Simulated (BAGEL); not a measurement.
# CH3BClFO (methoxychlorofluoroborane), step by step

We compute the energy (HF/6-31G*), then the energy (NEVPT2(2,2)/6-31G*), then a single-point energy (CASPT2(2,2)/6-31G*) of CH3BClFO (methoxychlorofluoroborane). 

The calculation is run with BAGEL 1.2.2.

1 further run of the same task is left out (set aside as unsound or not needed).

## Step 1: Starting point

CH3BClFO has 8 atoms, charge 0, and is taken as a singlet. SMILES: `COB(F)Cl`. The B3–F4 distance was set to 2.508 Å, away from the relaxed value. At this shape a bond of the SMILES string is far longer than usual.

Bond lengths: C1–O2 1.414 Å, O2–B3 1.333 Å, B3–Cl5 1.765 Å, C1–H6 1.091 Å, C1–H7 1.090 Å, C1–H8 1.091 Å. Angles: C1–O2–B3 126.0°, O2–B3–Cl5 124.1°, O2–C1–H6 108.6°, O2–C1–H7 108.2°, O2–C1–H8 111.7°, H6–C1–H7 109.1°, H6–C1–H8 109.5°, H7–C1–H8 109.7°.

## Step 2: The energy at HF/6-31G(d) (density fitting with svp-jkfit, spherical functions) (run 1)

job.json

```json
{ "bagel": [

{
  "title": "molecule",
  "basis": "6-31gs.json",
  "df_basis": "svp-jkfit",
  "angstrom": false,
  "geometry": [
    { "atom": "C", "xyz": [     2.41467503,    -0.11352152,     3.31888442 ] },
    { "atom": "O", "xyz": [     0.93256283,    -0.56535503,     1.14173095 ] },
    { "atom": "B", "xyz": [    -0.31484538,     1.17205917,    -0.18844727 ] },
    { "atom": "F", "xyz": [    -2.77147233,    -0.24547542,    -3.98505445 ] },
    { "atom": "Cl", "xyz": [    -0.35150607,     4.42371091,     0.55402613 ] },
    { "atom": "H", "xyz": [     4.37734459,    -0.57348086,     2.88689303 ] },
    { "atom": "H", "xyz": [     1.74741274,    -1.35582747,     4.82140566 ] },
    { "atom": "H", "xyz": [     2.28560674,     1.85009290,     3.93380130 ] }
  ]
},

{
  "title": "hf"
},

{
  "title": "print",
  "file": "orbitals.molden",
  "orbitals": true
}

]}
```

The basis set 6-31G* is read from a file made from the Basis Set Exchange's data (not shown).

Launch:

```bash
$ BAGEL_NUM_THREADS=1 BAGEL job.json > job.out
```

The log of the run:

```text
* using 1 threads per process

  ===============================================================
  ===============================================================

  *** Geometry ***

  { "atom" : "C", "xyz" : [      2.414675,     -0.113522,      3.318884 ] },
  { "atom" : "O", "xyz" : [      0.932563,     -0.565355,      1.141731 ] },
  { "atom" : "B", "xyz" : [     -0.314845,      1.172059,     -0.188447 ] },
  { "atom" : "F", "xyz" : [     -2.771472,     -0.245475,     -3.985054 ] },
  { "atom" : "Cl", "xyz" : [     -0.351506,      4.423711,      0.554026 ] },
  { "atom" : "H", "xyz" : [      4.377345,     -0.573481,      2.886893 ] },
  { "atom" : "H", "xyz" : [      1.747413,     -1.355827,      4.821406 ] },
  { "atom" : "H", "xyz" : [      2.285607,      1.850093,      3.933801 ] },

  Number of auxiliary basis functions:      486

  Since a DF basis is specified, we compute 2- and 3-index integrals:
    o Being stored without compression. Storage requirement is 0.025 GB

  Number of basis functions:       80
  Number of electrons      :       48

    * METHOD: MOLECULE                             0.19

  *** RHF ***

  === Nuclear Repulsion ===
   187.2520266811

      * DIIS with orbital gradients will be used.

  === RHF iteration (6-31gs.json) ===
      0       -697.66180177          0.02241739           0.04
      1       -697.67751049          0.02420432           0.04
      2       -697.98202340          0.00309561           0.04
      3       -697.98738518          0.00148404           0.05
      4       -697.98868025          0.00029224           0.05
      5       -697.98880353          0.00010289           0.05
      6       -697.98882213          0.00004180           0.05
      7       -697.98882564          0.00001428           0.05
      8       -697.98882601          0.00000529           0.05
      9       -697.98882604          0.00000301           0.05
     10       -697.98882606          0.00000151           0.05
     11       -697.98882607          0.00000080           0.04
     12       -697.98882607          0.00000036           0.05
     13       -697.98882607          0.00000016           0.05
     14       -697.98882607          0.00000007           0.05
     15       -697.98882607          0.00000003           0.05
     16       -697.98882607          0.00000002           0.05
     17       -697.98882607          0.00000001           0.05
    * SCF iteration converged.

    * Permanent dipole moment:
           (   -1.871627,    -0.705410,    -2.796007) a.u.

    * METHOD: HF                                   0.97

    * METHOD: PRINT                                0.01

  ===============================================================
```

Wall time 1.3 s (1 thread of Arm Neoverse V2, shared host); peak memory 0.15 GiB.

## Step 3: The energy at NEVPT2(2,2)/6-31G(d) (density fitting with svp-jkfit, spherical functions) (run 2)

input.json

```json
{ "bagel" : [

{
  "title" : "molecule",
  "basis" : "6-31gs.json",
  "df_basis" : "svp-jkfit",
  "angstrom" : "false",
  "geometry" : [
    { "atom" : "C", "xyz" : [  2.41467503, -0.11352152,  3.31888442 ] },
    { "atom" : "O", "xyz" : [  0.93256283, -0.56535503,  1.14173095 ] },
    { "atom" : "B", "xyz" : [ -0.31484538,  1.17205917, -0.18844727 ] },
    { "atom" : "F", "xyz" : [ -2.77147233, -0.24547542, -3.98505445 ] },
    { "atom" : "Cl", "xyz" : [ -0.35150607,  4.42371091,  0.55402613 ] },
    { "atom" : "H", "xyz" : [  4.37734459, -0.57348086,  2.88689303 ] },
    { "atom" : "H", "xyz" : [  1.74741274, -1.35582747,  4.82140566 ] },
    { "atom" : "H", "xyz" : [  2.28560674,  1.85009290,  3.93380130 ] }
  ]
},
{ "title" : "hf" },
{ "title" : "casscf", "nstate" : 1, "nact" : 2, "nclosed" : 23, "active" : [24, 25], "maxiter" : 200, "natocc" : "true" },
{ "title" : "nevpt2", "nstate" : 1, "nact" : 2, "nclosed" : 23, "active" : [24, 25], "maxiter" : 200, "natocc" : "true", "ncore" : 9 },
{ "title" : "print", "file" : "orbitals.molden", "orbitals" : "true" }

]}
```

The basis set 6-31G* is read from a file made from the Basis Set Exchange's data (not shown).

Launch:

```bash
$ BAGEL_NUM_THREADS=1 BAGEL input.json > input.out
```

The log of the run:

```text
* using 1 threads per process

  ===============================================================
  ===============================================================

  *** Geometry ***

  { "atom" : "C", "xyz" : [      2.414675,     -0.113522,      3.318884 ] },
  { "atom" : "O", "xyz" : [      0.932563,     -0.565355,      1.141731 ] },
  { "atom" : "B", "xyz" : [     -0.314845,      1.172059,     -0.188447 ] },
[... 4 lines of this table left out ...]
  { "atom" : "H", "xyz" : [      2.285607,      1.850093,      3.933801 ] },

  Number of auxiliary basis functions:      486

  Since a DF basis is specified, we compute 2- and 3-index integrals:
    o Being stored without compression. Storage requirement is 0.025 GB

[... 18 lines left out ...]
    * SCF iteration converged.
[... 1 line left out ...]
    * Permanent dipole moment:
[... 27 lines left out ...]
    * Second-order optimization converged. *
[... 1 line left out ...]
     guess   0:   closed 1.                   open ..

  === FCI iteration ===

      0  0      -697.95858143     1.21e-01      0.00
      1  0      -698.03491433     4.28e-02      0.00
      2  0 *    -698.05579903     1.81e-16      0.00

     * ci vector, state   0, <S^2> = 0.0000
       2.     0.9204659252
       .2    -0.3908228250

    * METHOD: CASSCF                               7.99

    * freezing 9 orbitals

  === DF-NEVPT2 calculation ===

    * 3-index integral transformation done
    * assembly done

      NEVPT2 correlation energy:   -0.6329731541      0.16

          (+0)     -0.5405491676
          (+0)'    -0.0259754344
          (+1)     -0.0181389492
          (+1)'    -0.0000000000
          (+2)     -0.0004844190
          (-1)     -0.0458378110
          (-1)'     0.0000000000
          (-2)     -0.0019873729

      NEVPT2 total energy:       -698.6887721843

    * METHOD: NEVPT2                               0.27

    * METHOD: PRINT                                0.01

  ===============================================================
```

It took 9.9 s on 1 thread of Arm Neoverse V2, shared host; peak memory 0.15 GiB.

## Step 4: A single-point energy at CASPT2(2,2)/6-31G(d) (density fitting with svp-jkfit, spherical functions) (run 3)

calc.json

```json
{ "bagel" : [

{
  "title" : "molecule",
  "basis" : "6-31gs.json",
  "df_basis" : "svp-jkfit",
  "angstrom" : "false",
  "geometry" : [
    { "atom" : "C", "xyz" : [     2.41467503,    -0.11352152,     3.31888442 ] },
    { "atom" : "O", "xyz" : [     0.93256283,    -0.56535503,     1.14173095 ] },
    { "atom" : "B", "xyz" : [    -0.31484538,     1.17205917,    -0.18844727 ] },
    { "atom" : "F", "xyz" : [    -2.77147233,    -0.24547542,    -3.98505445 ] },
    { "atom" : "Cl", "xyz" : [    -0.35150607,     4.42371091,     0.55402613 ] },
    { "atom" : "H", "xyz" : [     4.37734459,    -0.57348086,     2.88689303 ] },
    { "atom" : "H", "xyz" : [     1.74741274,    -1.35582747,     4.82140566 ] },
    { "atom" : "H", "xyz" : [     2.28560674,     1.85009290,     3.93380130 ] }
  ]
},

{ "title" : "hf" },

{ "title" : "casscf", "nstate" : 1, "nact" : 2, "nclosed" : 23, "active" : [24, 25], "maxiter" : 200, "natocc" : "true" },

{ "title" : "print", "file" : "orbitals.molden", "orbitals" : "true" },

{ "title" : "smith", "method" : "caspt2", "ms" : "true", "xms" : "true", "sssr" : "true", "shift" : 0.2, "shift_imag" : "true", "ncore" : 9 }

]}
```

The basis set 6-31G* is read from a file made from the Basis Set Exchange's data (not shown).

Launch:

```bash
$ BAGEL_NUM_THREADS=1 BAGEL calc.json > calc.out
```

The log of the run:

```text
* using 1 threads per process

  ===============================================================
  ===============================================================

  *** Geometry ***

  { "atom" : "C", "xyz" : [      2.414675,     -0.113522,      3.318884 ] },
  { "atom" : "O", "xyz" : [      0.932563,     -0.565355,      1.141731 ] },
  { "atom" : "B", "xyz" : [     -0.314845,      1.172059,     -0.188447 ] },
[... 4 lines of this table left out ...]
  { "atom" : "H", "xyz" : [      2.285607,      1.850093,      3.933801 ] },

  Number of auxiliary basis functions:      486

  Since a DF basis is specified, we compute 2- and 3-index integrals:
    o Being stored without compression. Storage requirement is 0.025 GB

[... 18 lines left out ...]
    * SCF iteration converged.
[... 1 line left out ...]
    * Permanent dipole moment:
[... 27 lines left out ...]
    * Second-order optimization converged. *
[... 9 lines left out ...]
     * ci vector, state   0, <S^2> = 0.0000
[... 16 lines left out ...]
    * Zeroth order energy : state  0       -0.6726727535
[... 4 lines left out ...]
       #      aibj      arbs      arbi      airj      risj      airs      arst      rist         Etot      error   time
[... 2 lines left out ...]
       0  -0.53888  -0.00238  -0.04780  -0.02004  -0.00071  -0.02616  -0.00000   0.00000   -0.6359653  0.0010870   0.08
       1  -0.53897  -0.00239  -0.04790  -0.02016  -0.00073  -0.02637  -0.00000  -0.00000   -0.6365246  0.0001080   0.08
       2  -0.53897  -0.00239  -0.04790  -0.02016  -0.00074  -0.02638  -0.00000  -0.00000   -0.6365323  0.0000147   0.08
       3  -0.53897  -0.00239  -0.04790  -0.02016  -0.00074  -0.02638  -0.00000   0.00000   -0.6365324  0.0000022   0.08
       4  -0.53897  -0.00239  -0.04790  -0.02016  -0.00074  -0.02638   0.00000   0.00000   -0.6365324  0.0000003   0.08

      ------------------------------------------------------------------------------------------------------------------

    * CASPT2 energy : state  0     -698.6951712055
        w/o shift correction       -698.6923314004
        reference weight              0.8362759389

    * METHOD: SMITH                                0.62

  ===============================================================
```

It took 11 s on 1 thread of Arm Neoverse V2, shared host; peak memory 0.15 GiB.

## Step 5: Results

```
                               quantity          value
         run 1, HF/6-31G*: total energy  -697.98883 Eh
        run 1, HF/6-31G*: dipole moment         8.74 D
          run 1, HF/6-31G*: HOMO energy      -11.01 eV
          run 1, HF/6-31G*: LUMO energy        0.45 eV
        run 1, HF/6-31G*: HOMO–LUMO gap       11.45 eV
run 2, NEVPT2(2,2)/6-31G*: total energy  -698.68877 Eh
run 3, CASPT2(2,2)/6-31G*: total energy  -698.69517 Eh
```
